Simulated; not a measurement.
C2H2BF, SMILES FB1C=C1, a polarisability from point charges

With the DFT code, driven from Python.

Contents of `c2h2bf.xyz`:
```text
6

F    -1.09160   -1.95220    0.49270
B    -0.42180   -0.69810    0.17120
C     0.80820    0.10360    0.07980
C    -0.28790    0.72600   -0.31550
H     1.91530    0.15490    0.22550
H    -0.88010    1.60180   -0.69990
```

Typed at the interpreter:
```pycon
>>> from dataclasses import dataclass
>>> import dft as az
>>> import numpy as np
>>> @dataclass(frozen=True)
... class Settings:
...     basis: str = 'def2-SVP'
...     functional: str = 'pbe'
...
>>> cfg = Settings()
>>> c2h2bf = az.Crystal.molecule_from_extxyz('c2h2bf.xyz')
>>> calculation = c2h2bf.calculation().basis(gaussian=cfg.basis).functional(cfg.functional).forces()
>>> # charges +q and -q at -R and +R make a nearly even field 2 k q / R^2 at the centre
>>> centre = np.mean([site.position_ang for site in c2h2bf.cartesian_sites], axis=0)
>>> field = 2 * 14.399645 * 4.0 / 40.0 ** 2
>>> def dipole(axis, sign):
...     arm = 40.0 * np.eye(3)[axis]
...     pair = [{'charge': sign * 4.0, 'position_ang': (centre - arm).tolist()}, {'charge': -sign * 4.0, 'position_ang': (centre + arm).tolist()}]
...     deck = calculation.input().set(az.key.basis.gaussian.point_charges, pair)
...     return np.array(az.Session.from_dict(deck).plan().execute().report['charge_distribution']['dipole_moment_e_ang'])
...
>>> print(f'field {field:.4f} V/A')
field 0.0720 V/A
>>> alpha = np.array([(dipole(axis, 1) - dipole(axis, -1)) / (2 * field) * 14.399645 for axis in range(3)])
>>> print('polarisability tensor (A^3)')
polarisability tensor (A^3)
>>> print(np.array2string(alpha, precision=3, suppress_small=True))
[[ 5.333  0.087  0.381]
 [ 0.086  5.113 -0.842]
 [ 0.38  -0.838  3.018]]
>>> print(f'mean {np.trace(alpha) / 3:.3f} A^3 = {np.trace(alpha) / 3 / 0.14818471:.2f} bohr^3')
mean 4.488 A^3 = 30.29 bohr^3
```

What to keep in mind:
- The geometry is a force-field or estimated start, not a minimum of this method, and the basis set is short of its limit. The field of two point charges is only nearly even.
- Without diffuse functions polarisabilities are unreliable, as a rule too low, and they change with the bond lengths of this unrelaxed start.
- Wall time of the script: 8.5 s on 1 thread of Arm Neoverse V1 (shared host), peak memory 0.2 GiB.
